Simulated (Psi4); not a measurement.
# HfF4 (SMILES F[Hf](F)(F)F) at revPBE/def2-SVP (core potential)

What is the vertical singlet–triplet gap of HfF4 at revPBE/def2-SVP (core potential)? 

The calculation is run with Psi4 1.11.

24 further runs of the same task are left out: 24 that didn't finish.

## Step 1: The structure to begin with

The species is HfF4 (5 atoms), meant as a singlet with charge 0. SMILES: `F[Hf](F)(F)F`. The shape is that of a PBE0-D4/def2-TZVP optimisation.

Bond lengths: F1–Hf2 1.897 Å, Hf2–F3 1.897 Å, Hf2–F4 1.897 Å, Hf2–F5 1.897 Å. Angles: F1–Hf2–F3 109.5°, F1–Hf2–F4 109.5°, F1–Hf2–F5 109.5°, F3–Hf2–F4 109.5°, F3–Hf2–F5 109.5°, F4–Hf2–F5 109.5°.

## Step 2: The energy at revPBE/def2-SVP (core potential)

Input file f4hf.xyz:

```xyz
5
F4Hf
F     -0.908700    -0.112040     1.661430
Hf     0.000000     0.000000     0.000000
F      1.622880    -0.977200     0.099740
F     -1.093180    -0.727680    -1.368970
F      0.379000     1.816910    -0.392190
```

Input file job.py:

```python
import psi4

psi4.set_memory(2200000000)
psi4.set_num_threads(1)
psi4.set_output_file('psi4.out', False)

with open('f4hf.xyz') as f:
    atoms = ''.join(f.readlines()[2:])
molecule = psi4.geometry('0 1\n' + atoms + 'symmetry c1')

options = {'basis': 'def2-SVP', 'puream': True, 'e_convergence': 1e-09, 'd_convergence': 1e-08, 'scf_type': 'pk', 'dft_radial_points': 99, 'dft_spherical_points': 590}
psi4.set_options(options)

e = psi4.energy('REVPBE')
print('E =', round(e, 9))
```

Started as:

```bash
python job.py
```

psi4.out:

```text
[...]
    !!!  WARNING: ECP capability is in beta. Please check occupations closely.  !!!
[...]
  Running in c1 symmetry.
[...]
  Nuclear repulsion =  203.528571326276847
[...]
  Multiplicity = 1
[...]
  Nalpha       = 24
  Nbeta        = 24
[...]
    Number of basis functions: 88
[...]
   @RKS iter   1:  -447.09675498131338   -7.24353e-01   9.74682e-03 ADIIS/DIIS
[...]
   @RKS iter  11:  -447.33766805548771    1.70530e-13   3.36619e-09 DIIS
[...]
    Orbital Energies [Eh]
    ---------------------
    Doubly Occupied:
       1A    -24.275237     2A    -24.275169     3A    -24.275167
       4A    -24.275165     5A     -2.409143     6A     -1.314377
       7A     -1.314376     8A     -1.314375     9A     -1.046845
      10A     -1.019914    11A     -1.019913    12A     -1.019912
      13A     -0.408796    14A     -0.408796    15A     -0.408794
      16A     -0.402721    17A     -0.397706    18A     -0.397705
      19A     -0.363098    20A     -0.363097    21A     -0.363096
      22A     -0.361148    23A     -0.361147    24A     -0.361146
[...]
  @RKS Final Energy:  -447.33766805548771
   => Energetics <=
    Nuclear Repulsion Energy =            203.5285713262768468
    One-Electron Energy =               -1043.1336085207926772
    Two-Electron Energy =                 440.0840901188681755
    DFT Exchange-Correlation Energy =     -47.8167209798400350
    Empirical Dispersion Energy =           0.0000000000000000
    VV10 Nonlocal Energy =                  0.0000000000000000
    Total Energy =                       -447.3376680554877112
[...]
 Multipole Moments:
 ------------------------------------------------------------------------------------
     Multipole            Electronic (a.u.)      Nuclear  (a.u.)        Total (a.u.)
 ------------------------------------------------------------------------------------
 L = 1.  Multiply by 2.5417464519 to convert [e a0] to [Debye]
 Dipole X            :          0.0000098           -0.0000000            0.0000098
 Dipole Y            :          0.0001161           -0.0001027            0.0000134
 Dipole Z            :         -0.0001135            0.0001027           -0.0000107
 Magnitude           :                                                    0.0000197
[...]
```

Standard output:

```text
E = -447.337668055
```

It took 17 s on 1 thread of Intel Xeon at 2.50GHz (Skylake/Cascade Lake), shared host; peak memory 0.84 GiB.

## Step 3: The triplet: energy and forces at U-revPBE/def2-SVP (core potential)

Input file calc.py:

```python
import psi4

psi4.set_memory(2200000000)
psi4.set_num_threads(1)
psi4.set_output_file('run.log', False)

geom = psi4.geometry("""
0 3
F     -0.908700    -0.112040     1.661430
Hf     0.000000     0.000000     0.000000
F      1.622880    -0.977200     0.099740
F     -1.093180    -0.727680    -1.368970
F      0.379000     1.816910    -0.392190
symmetry c1
""")

options = {'basis': 'def2-SVP', 'reference': 'uks', 'puream': True, 'e_convergence': 1e-09, 'd_convergence': 1e-08, 'scf_type': 'pk', 'dft_radial_points': 99, 'dft_spherical_points': 590, 'maxiter': 100}
psi4.set_options(options)

E, wfn = psi4.gradient("REVPBE", return_wfn=True)
psi4.oeprop(wfn, "QUADRUPOLE", "WIBERG_LOWDIN_INDICES", "MULLIKEN_CHARGES")
print('gradient / Eh bohr^-1')
print(E.np.round(6))
print(f'energy = {wfn.energy():.10f} Eh')
```

Started as:

```bash
python calc.py
```

run.log:

```text
[...]
    !!!  WARNING: ECP capability is in beta. Please check occupations closely.  !!!
[...]
  Running in c1 symmetry.
[...]
  Nuclear repulsion =  203.528571326276847
[...]
  Multiplicity = 3
[...]
  Nalpha       = 25
  Nbeta        = 23
[...]
    Number of basis functions: 88
[...]
   @UKS iter   1:  -446.76157887183405   -3.89176e-01   8.87709e-03 DIIS/ADIIS
[...]
   @UKS iter  77:  -447.02837659999943   -6.25278e-13   9.63207e-09 DIIS
[...]
   @S^2 Observed:                2.001359700E+00
[...]
  @UKS Final Energy:  -447.02837659999943
   => Energetics <=
    Nuclear Repulsion Energy =            203.5285713262768468
    One-Electron Energy =               -1041.7761626584940586
    Two-Electron Energy =                 438.9300383530706995
    DFT Exchange-Correlation Energy =     -47.7108236208528922
    Empirical Dispersion Energy =           0.0000000000000000
    VV10 Nonlocal Energy =                  0.0000000000000000
    Total Energy =                       -447.0283765999994330
[...]
  -Total Gradient:
     Atom            X                  Y                   Z
    ------   -----------------  -----------------  -----------------
       1        0.041595388039    -0.009416067767    -0.037478350934
       2        0.000003550731    -0.000001915648    -0.000001140995
       3       -0.049430700161     0.021581638828     0.018476860943
       4        0.030256848429     0.039963216264     0.027248796963
       5       -0.022640295622    -0.051413072224    -0.008091358011
[...]
 Multipole Moments:
 ------------------------------------------------------------------------------------
     Multipole            Electronic (a.u.)      Nuclear  (a.u.)        Total (a.u.)
 ------------------------------------------------------------------------------------
 L = 1.  Multiply by 2.5417464519 to convert [e a0] to [Debye]
 Dipole X            :          0.0000240           -0.0000000            0.0000240
 Dipole Y            :          0.0001222           -0.0001027            0.0000194
 Dipole Z            :         -0.0000748            0.0001027            0.0000279
 Magnitude           :                                                    0.0000417
 L = 2.  Multiply by 1.3450342976 to convert [e a0^2] to [Debye ang]
 Quadrupole XX       :       -187.3514014          154.2108219          -33.1405795
 Quadrupole XY       :          0.4818999            0.0008525            0.4827523
[...]
  Mulliken Charges: (a.u.)
   Center  Symbol    Alpha    Beta     Spin     Total
       1     F     4.71776  4.46223  0.25553 -0.17999
       2    HF     6.12899  5.15108  0.97791  0.71993
       3     F     4.71775  4.46223  0.25552 -0.17998
       4     F     4.71775  4.46223  0.25553 -0.17998
       5     F     4.71775  4.46224  0.25551 -0.17999
   Total alpha = 25.00000, Total beta = 23.00000, Total charge =  0.00000
  Wiberg Bond Indices using Orthogonal Lowdin Orbitals:
  Total Bond Index:
[...]
```

Standard output:

```text
gradient / Eh bohr^-1
[[ 4.1595e-02 -9.4160e-03 -3.7478e-02]
 [ 4.0000e-06 -2.0000e-06 -1.0000e-06]
 [-4.9431e-02  2.1582e-02  1.8477e-02]
 [ 3.0257e-02  3.9963e-02  2.7249e-02]
 [-2.2640e-02 -5.1413e-02 -8.0910e-03]]
energy = -447.0283766000 Eh
```

Run time: 2.4 min. Hardware: 1 thread of Intel Xeon at 2.50GHz (Skylake/Cascade Lake), shared host; peak memory 0.84 GiB.

## Step 4: Outcome

At revPBE/def2-SVP (core potential):

| quantity | value |
| --- | --- |
| singlet: total energy | -447.33767 Eh |
| singlet: dipole moment | 0.00 D |
| singlet: HOMO energy | -9.83 eV |
| singlet: LUMO energy | -1.43 eV |
| singlet: HOMO–LUMO gap | 8.40 eV |
| triplet: total energy | -447.02838 Eh |
| triplet: dipole moment | 0.00 D |
| triplet: HOMO energy (highest over α and β) | -1.93 eV |
| triplet: ⟨S²⟩ | 2.001 |
| triplet: largest force on an atom | 2.934 eV/Å |
| vertical energy of the triplet above the singlet | 8.416 eV |

What this shows: At this shape the triplet lies 8.42 eV (812 kJ/mol) above the singlet. Mulliken charges (triplet) run from -0.18 on F1 to +0.72 on Hf2; they depend strongly on the basis.
